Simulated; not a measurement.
**SnSe (SMILES [Se][Sn]) at 6 levels**

We compute a comparison of 6 runs (B2PLYP/STO-3G, HSE06/STO-3G, UPBE0/STO-3G, RPA@PBE/STO-3G, UMP2/STO-3G, CCSD/STO-3G) of SnSe. 

Program for the calculation: unnamed code.

57 further runs of the same task are left out: 19 that didn't finish, 38 set aside as unsound or not needed.

### Step 1. Starting point

SnSe has 2 atoms, charge 0, and is taken as a singlet. SMILES: `[Se][Sn]`. The Sn2–Se1 distance was set to 2.907 Å, away from the relaxed value.

Bond lengths: Se1–Sn2 2.907 Å.

### Step 2. The energy at B2PLYP/STO-3G (run 1)

Input file job.yaml:

```yaml
crystal:
  periodic: [false, false, false]
  atoms:
    - symbol: Se
      position_ang: [0.000000, -0.000000, -0.574790]
    - symbol: Sn
      position_ang: [-0.000000, 0.000000, 2.331810]
basis:
  gaussian:
    orbitals: STO-3G
hamiltonian:
  xc: {name: B2PLYP}
correlation:
  frozen_orbitals: {Se: 9, Sn: 18}
accuracy: high
```

Run with:

```sh
$ dft run job.yaml --threads 1 --pin off --max-ram 3480MiB --events-out events.jsonl --progress --plain --runs-dir runs
```

The log of the run:

```text
Warning: RAYON_NUM_THREADS=1 ignored (pool sized by the plan → 1); use --threads N
Functional definition: B2PLYP
  name "B2PLYP"
  parameter a = 0.53
  parameter c = 0.27
  exchange = (1 - a)*b88_x + a*exact_x
  correlation = (1 - c)*lyp_c + c*(mp2_os + mp2_ss)
687 factors; integrals over basis functions are off by at most 1.6e-8 eV
mean field evaluation 1: about -226915.5781 eV, gradient 2.5e1 eV
mean field evaluation 2: about -226915.5925 eV, gradient 2.5e1 eV
mean field evaluation 4: about -226921.1338 eV, gradient 1.8e1 eV
mean field evaluation 8: about -226921.1330 eV, gradient 1.8e1 eV
mean field evaluation 16: about -226923.7227 eV, gradient 1.8e-5 eV
mean field evaluation 32: about -226914.4222 eV, gradient 1.4e0 eV
mean field -226923.72267871 eV, -8339.2929940189 hartree, gradient 3.2e-8 eV, S^2 0.000000; 0 other end points of the search recorded, 0 dependent functions left out; unrestricted orbitals would lower it
27 core orbitals not correlated: weight in the atoms' cores, before any rotation towards them, 1.000 or more for the frozen orbitals, at most 0.000 for the correlated occupied ones
reference -226923.72269651 eV, -8339.2929946729 hartree; 15, 15 occupied and 3, 3 virtual orbitals, 687 factors
second order -5.23791155 eV of doubles, -0.00000000 eV of singles
Total energy: -226925.13693262 eV, -8339.3449668916 hartree
```

It took 4.2 s on 1 thread of Arm Neoverse V1, shared host; peak memory 0.15 GiB.

### Step 3. A single-point energy at HSE06/STO-3G (run 2)

Input file molecule.yaml:

```yaml
crystal:
  periodic: [false, false, false]
  atoms:
    - {symbol: Se, position_ang: [0.000000, -0.000000, -0.574790]}
    - {symbol: Sn, position_ang: [-0.000000, 0.000000, 2.331810]}
basis:
  gaussian:
    orbitals: STO-3G
hamiltonian:
  xc: {name: HSE06}
accuracy: high
```

Run with:

```sh
$ dft run molecule.yaml --threads 1 --pin off --max-ram 3480MiB --events-out events.jsonl --progress --plain --runs-dir runs
```

The log of the run:

```text
Warning: RAYON_NUM_THREADS=1 ignored (pool sized by the plan → 1); use --threads N
Functional definition: HSE06
  name "HSE06"
  parameter a = 0.25
  parameter omega = 0.11/bohr
  exchange = pbe_x - a*pbe_x_sr(omega) + a*exact_x_sr(omega)
  correlation = pbe_c
687 factors; integrals over basis functions are off by at most 1.6e-8 eV
45 factors; integrals over basis functions are off by at most 1.6e-9 eV
mean field evaluation 1: about -226925.1583 eV, gradient 2.6e1 eV
mean field evaluation 2: about -226835.6800 eV, gradient 6.3e1 eV
mean field evaluation 4: about -226925.9178 eV, gradient 2.6e1 eV
mean field evaluation 8: about -226925.9102 eV, gradient 2.6e1 eV
mean field evaluation 16: about -226933.3636 eV, gradient 1.7e-9 eV
mean field -226933.36355069 eV, -8339.6472895293 hartree, gradient 2.1e-9 eV, S^2 0.000000; 0 other end points of the search recorded, 0 dependent functions left out
reference -226933.36355251 eV, -8339.6472895961 hartree; 42, 42 occupied and 3, 3 virtual orbitals, 687 factors
Total energy: -226933.36355251 eV, -8339.6472895961 hartree
```

Wall time 3.3 s (1 thread of Arm Neoverse V1, shared host); peak memory 0.14 GiB.

Runs 3 to 4 aren't shown in full; the table further down has their settings and results.

### Step 4. The energy at UMP2/STO-3G (run 5)

Input file in.yaml:

```yaml
crystal:
  periodic: [false, false, false]
  atoms:
    - symbol: Se
      position_ang: [0.000000, -0.000000, -0.574790]
    - symbol: Sn
      position_ang: [-0.000000, 0.000000, 2.331810]
basis:
  gaussian:
    orbitals: STO-3G
correlation:
  method: mp2
  frozen_orbitals: {Se: 9, Sn: 18}
magnetization:
  spin_polarized: true
  initial_magnetization: 0
accuracy: high
```

Run with:

```sh
$ dft run in.yaml --threads 1 --pin off --max-ram 3480MiB --events-out events.jsonl --progress --plain --runs-dir runs
```

The log of the run (excerpt; [...] marks lines left out):

```text
Warning: RAYON_NUM_THREADS=1 ignored (pool sized by the plan → 1); use --threads N
Functional definition: HF
  name "HF"
[...]
687 factors; integrals over basis functions are off by at most 1.6e-8 eV
[...]
mean field -226856.04286180 eV, -8336.8058066223 hartree, gradient 6.9e-9 eV, S^2 1.027948; 22 other end points of the search recorded, 0 dependent functions left out
27 core orbitals not correlated: weight in the atoms' cores, before any rotation towards them, 1.000 or more for the frozen orbitals, at most 0.000 for the correlated occupied ones
reference -226856.04286180 eV, -8336.8058066223 hartree; 15, 15 occupied and 3, 3 virtual orbitals, 687 factors
second order -0.62564056 eV of doubles, -0.00000000 eV of singles
Total energy: -226856.66850236 eV, -8336.8287984889 hartree
```

Run time: 13 s. Hardware: 1 thread of Arm Neoverse V1, shared host; peak memory 0.17 GiB.

### Step 5. A single-point energy at CCSD/STO-3G (run 6)

Input file run.yaml:

```yaml
basis:
  gaussian:
    orbitals: STO-3G
crystal:
  periodic: [false, false, false]
  atoms:
    - {symbol: Se, position_ang: [0.000000, -0.000000, -0.574790]}
    - {symbol: Sn, position_ang: [-0.000000, 0.000000, 2.331810]}
total_charge: 0
magnetization:
  spin_polarized: false
  initial_magnetization: 0
correlation:
  method: ccsd
  frozen_orbitals: {Se: 9, Sn: 18}
accuracy: high
scf:
  omitted_lower_state_checks: [cluster_reference, increment]
```

Run with:

```sh
$ dft run run.yaml --threads 1 --pin off --max-ram 3480MiB --events-out events.jsonl --progress --plain --runs-dir runs
```

The log of the run:

```text
Warning: RAYON_NUM_THREADS=1 ignored (pool sized by the plan → 1); use --threads N
[... 16 lines left out ...]
27 core orbitals not correlated: weight in the atoms' cores, before any rotation towards them, 1.000 or more for the frozen orbitals, at most 0.000 for the correlated occupied ones
[... 26 lines left out ...]
Total energy: -226857.04400319 eV, -8336.8425978901 hartree
Checks for a lower state left out: cluster_reference, increment
```

Wall time 3.3 s (1 thread of Arm Neoverse V1, shared host); peak memory 0.12 GiB.

### Step 6. All runs side by side

| run | level | frozen core orbitals | energy (Eh) | wall time |
| --- | --- | --- | --- | --- |
| 1 | B2PLYP/STO-3G | 27 | -8339.344967 | 4.2 s |
| 2 | HSE06/STO-3G | – | -8339.647290 | 3.3 s |
| 3 | UPBE0/STO-3G | – | -8339.629089 | 17 s |
| 4 | RPA@PBE/STO-3G | 27 | -8336.909933 | 8.4 s |
| 5 | UMP2/STO-3G | 27 | -8336.828798 | 13 s |
| 6 | CCSD/STO-3G | 27 | -8336.842598 | 3.3 s |

### Step 7. Outcome

```
                                           quantity           value
                                run 6: total energy  -8336.84260 Eh
run 6: correlation energy (27 core orbitals frozen)       -95.6 mEh
                               run 6: T1 diagnostic           0.076
```

**Reading.** Totals of different functionals can't be ranked against each other. In run 6 the T1 diagnostic is large, so a single reference may not serve. In runs 1, 4, 6 the log says that unrestricted orbitals would lower the reference, so the values rest on an unstable closed-shell determinant (other closed-shell runs at this shape may share the fault). In runs 1, 2, 3, 4, 5, 6 the basis is minimal, so the values are rough. In runs 1, 2, 3, 4, 5, 6 relativity is left out where basis or elements ask for it. Spin contamination of the reference: run 5 ⟨S²⟩ = 1.03, run 3 ⟨S²⟩ = 0.56. Where it is this large, the reference is a mixture of spin states, and values that rest on it are in doubt. All runs together took 48 s, the longest 17 s.
